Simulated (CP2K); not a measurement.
# C2H4BFO (SMILES CC1(F)BO1): GFN2-xTB

What is the vertical electron affinity of C2H4BFO at GFN2-xTB? 

The calculation is run with CP2K 2026.2.

### 1 The molecule

The species is C2H4BFO (9 atoms), meant as a singlet with charge 0. SMILES: `CC1(F)BO1`. The shape is that of a GFN2-xTB optimisation.

Bond lengths: C1–C2 1.505 Å, C2–F3 1.381 Å, C2–B4 1.512 Å, C2–O5 1.433 Å, B4–O5 1.325 Å, C1–H6 1.086 Å, C1–H7 1.088 Å, C1–H8 1.089 Å, B4–H9 1.149 Å. Some angles: C1–C2–F3 110.7°, C1–C2–B4 130.4°, C1–C2–O5 116.9°, F3–C2–B4 118.1°, F3–C2–O5 110.3°, B4–C2–O5 53.4°, C2–B4–O5 60.3°, C2–O5–B4 66.4°, C2–C1–H6 109.6°, C2–C1–H7 109.2°.

### 2 Energy and gradient at GFN2-xTB

The input, molecule.inp:

```
&FORCE_EVAL
  METHOD QS
  &DFT
    &QS
      METHOD XTB
      EPS_DEFAULT 1.0E-10
      &XTB
        GFN_TYPE TBLITE
        &TBLITE
          METHOD GFN2
        &END TBLITE
        CHECK_ATOMIC_CHARGES F
      &END XTB
    &END QS
    &POISSON
      PERIODIC NONE
      POISSON_SOLVER ANALYTIC
    &END POISSON
    &SCF
      SCF_GUESS ATOMIC
      EPS_SCF 1.0E-06
      MAX_SCF 150
      ADDED_MOS 4
      &DIAGONALIZATION
        ALGORITHM STANDARD
      &END DIAGONALIZATION
      &MIXING
        METHOD DIRECT_P_MIXING
        ALPHA 0.4
      &END MIXING
    &END SCF
    &PRINT
      &MOMENTS
        PERIODIC F
        REFERENCE COM
        MAX_MOMENT 1
      &END MOMENTS
      &MO ON
        ENERGIES T
        OCCUPATION_NUMBERS T
        NDIGITS 6
        &EACH
          QS_SCF 0
        &END EACH
        ADD_LAST NUMERIC
      &END MO
      &HIRSHFELD OFF
      &END HIRSHFELD
    &END PRINT
  &END DFT
  &SUBSYS
    &CELL
      ABC 19.1 19.2 20.4
      PERIODIC NONE
    &END CELL
    &COORD
      C      9.097935     8.989895     9.010745
      C      9.717875     9.911575    10.026285
      F     11.077695    10.025535     9.816985
      B      9.140165    10.505265    11.291595
      O      9.126675    11.209505    10.169055
      H      8.022305     8.958355     9.156205
      H      9.509295     7.990495     9.136025
      H      9.316415     9.336685     8.001585
      H      8.846855    10.604935    12.398415
    &END COORD
  &END SUBSYS
  &PRINT
    &FORCES ON
    &END FORCES
  &END PRINT
&END FORCE_EVAL

&GLOBAL
  PROJECT_NAME molecule
  RUN_TYPE ENERGY_FORCE
  PRINT_LEVEL MEDIUM
&END GLOBAL
```

Run with:

```
$ OMP_NUM_THREADS=1 cp2k.psmp -i molecule.inp > molecule.out 2>&1
```

The program printed:

```text
CP2K| version string:                                       CP2K version 2026.2
[...]
 GLOBAL| Method name                                                        CP2K
[...]
 GLOBAL| Run type                                                   ENERGY_FORCE
[...]
                             - Atoms:                                          9
[...]
                             - Spherical basis functions:                     24
[...]
 Number of electrons:                                                         28
[...]
  *** SCF run converged in    15 steps ***
[...]
  Fermi energy:                                                -0.27460161036710
[...]
 TB_DIPOLE| Moment [Debye]         -1.89964815      -1.67167389       1.08928985
 TB_DIPOLE| Derivative [a.u.]       0.00000000       0.00000000       0.00000000
[...]
 ENERGY| Total FORCE_EVAL ( QS ) energy [hartree]            -16.354070509640369
 FORCES| Atomic forces [hartree/bohr]
 FORCES|   Atom     x               y               z               |f|
 FORCES|      1  1.59500216E-04 -3.44434537E-05  2.65410540E-05   1.65321197E-04
 FORCES|      2  1.43951667E-04 -2.85017633E-04  4.02848144E-05   3.21838469E-04
 FORCES|      3  1.71013494E-04 -4.25018182E-06  6.63171674E-06   1.71194798E-04
 FORCES|      4  3.71089828E-05 -1.01534077E-04  1.05492511E-04   1.51046070E-04
 FORCES|      5 -2.57661246E-04  2.71948892E-04 -7.61267601E-05   3.82283665E-04
 FORCES|      6 -2.12996961E-04 -2.98210159E-05  5.39862271E-05   2.21746502E-04
 FORCES|      7 -7.16192518E-05  8.30593697E-05 -9.10268758E-05   1.42527430E-04
 FORCES|      8  3.11506664E-05  4.88591196E-05  7.66187890E-05   9.60625651E-05
 FORCES|      9 -4.47567220E-07  5.11989813E-05 -1.42401476E-04   1.51326522E-04
 FORCES| Sum     1.67404204E-16 -4.13352078E-19  8.67361738E-18
 FORCES| Total atomic force                                       1.67629263E-16
[...]
```

Wall time 0.92 s (1 thread of Intel Xeon 6975P-C (Granite Rapids), shared host); peak memory 0.19 GiB.

### 3 The doublet anion at the same level

The input, mol.inp:

```
&GLOBAL
  PROJECT mol
  RUN_TYPE ENERGY_FORCE
  PRINT_LEVEL MEDIUM
&END GLOBAL
&FORCE_EVAL
  METHOD QUICKSTEP
  &DFT
    CHARGE -1
    MULTIPLICITY 2
    UNRESTRICTED_KOHN_SHAM T
    &QS
      METHOD XTB
      EPS_DEFAULT 1.0E-10
      &XTB
        GFN_TYPE TBLITE
        &TBLITE
          METHOD GFN2
        &END TBLITE
        CHECK_ATOMIC_CHARGES F
      &END XTB
    &END QS
    &POISSON
      PERIODIC NONE
      POISSON_SOLVER ANALYTIC
    &END POISSON
    &SCF
      SCF_GUESS ATOMIC
      EPS_SCF 1.0E-06
      MAX_SCF 150
      ADDED_MOS 2
      &DIAGONALIZATION
        ALGORITHM STANDARD
      &END DIAGONALIZATION
      &MIXING
        METHOD DIRECT_P_MIXING
        ALPHA 0.4
      &END MIXING
      &SMEAR ON
        METHOD FERMI_DIRAC
        ELECTRONIC_TEMPERATURE [K] 300
      &END SMEAR
    &END SCF
    &PRINT
      &MOMENTS
        PERIODIC F
        REFERENCE COM
        MAX_MOMENT 1
      &END MOMENTS
      &MO ON
        ENERGIES T
        OCCUPATION_NUMBERS T
        NDIGITS 6
        &EACH
          QS_SCF 0
        &END EACH
        ADD_LAST NUMERIC
      &END MO
      &HIRSHFELD OFF
      &END HIRSHFELD
    &END PRINT
  &END DFT
  &SUBSYS
    &CELL
      ABC 19.1 19.2 20.4
      PERIODIC NONE
    &END CELL
    &COORD
      C      9.097935     8.989895     9.010745
      C      9.717875     9.911575    10.026285
      F     11.077695    10.025535     9.816985
      B      9.140165    10.505265    11.291595
      O      9.126675    11.209505    10.169055
      H      8.022305     8.958355     9.156205
      H      9.509295     7.990495     9.136025
      H      9.316415     9.336685     8.001585
      H      8.846855    10.604935    12.398415
    &END COORD
  &END SUBSYS
  &PRINT
    &FORCES ON
    &END FORCES
  &END PRINT
&END FORCE_EVAL
```

Run with:

```
$ OMP_NUM_THREADS=1 cp2k.psmp mol.inp > mol.out
```

The program printed:

```text
CP2K| version string:                                       CP2K version 2026.2
[...]
 GLOBAL| Method name                                                        CP2K
[...]
 GLOBAL| Run type                                                   ENERGY_FORCE
[...]
                             - Atoms:                                          9
[...]
                             - Spherical basis functions:                     24
[...]
 Number of electrons:                                                         15
[...]
  *** SCF run converged in    13 steps ***
[...]
  Fermi energy:                                                 0.10470882355887
[...]
 TB_DIPOLE| Moment [Debye]          0.15218300      -2.40320609      -1.69188798
 TB_DIPOLE| Derivative [a.u.]       0.00000000       0.00000000       0.00000000
[...]
 ENERGY| Total FORCE_EVAL ( QS ) energy [hartree]            -16.430929331222785
 FORCES| Atomic forces [hartree/bohr]
 FORCES|   Atom     x               y               z               |f|
 FORCES|      1  2.80346468E-03  2.02807482E-03 -5.13482846E-03   6.19184665E-03
 FORCES|      2 -3.53096259E-02  1.10014176E-02  4.02830947E-02   5.46857257E-02
 FORCES|      3  3.68498419E-02 -1.56614982E-03 -1.80961803E-02   4.10832742E-02
 FORCES|      4 -3.93380809E-03 -7.80534124E-02  1.08505439E-01   1.33720755E-01
 FORCES|      5  1.45553660E-03  7.31924825E-02 -1.30718746E-01   1.49822056E-01
 FORCES|      6 -5.31616191E-04  2.96582594E-04  1.14067885E-04   6.19345212E-04
 FORCES|      7  5.19953520E-04 -4.07556082E-03 -8.22640115E-04   4.19014134E-03
 FORCES|      8 -9.58948862E-04 -1.34671206E-03 -7.55637430E-03   7.73511531E-03
 FORCES|      9 -8.94797656E-04 -1.47672236E-03  1.34261670E-02   1.35367401E-02
 FORCES| Sum    -2.00577402E-17 -4.31512465E-17 -4.68375339E-17
 FORCES| Total atomic force                                       6.67689867E-17
[...]
```

Run time: 0.88 s. Hardware: 1 thread of Intel Xeon 6975P-C (Granite Rapids), shared host; peak memory 0.19 GiB.

### 4 Results

At GFN2-xTB:

| quantity | value |
| --- | --- |
| singlet C2H4BFO: total energy | -16.35407 Eh |
| singlet C2H4BFO: dipole moment (from atomic charges alone) | 2.75 D |
| singlet C2H4BFO: HOMO energy | -11.20 eV |
| singlet C2H4BFO: LUMO energy | -6.58 eV |
| singlet C2H4BFO: HOMO–LUMO gap | 4.62 eV |
| singlet C2H4BFO: largest force on an atom | 0.020 eV/Å |
| doublet anion: total energy | -16.43093 Eh |
| doublet anion: HOMO energy (highest over α and β) | 2.39 eV |
| doublet anion: LUMO energy (lowest over α and β) | 3.31 eV |
| doublet anion: largest force on an atom | 7.704 eV/Å |
| vertical electron affinity (to the doublet anion) | 2.091 eV |

In words: A minimal valence basis can't be trusted even for the sign of an electron affinity. xTB total energies overstate such differences by several eV unless an empirical shift is taken off; none is applied here. The dipole (singlet C2H4BFO) comes from point charges on the atoms alone, without atomic dipoles, so it is partial. The HOMO (doublet anion) lies at positive energy, 2.39 eV: the electron is unbound at this level or held by a compact basis; values depend on the basis.
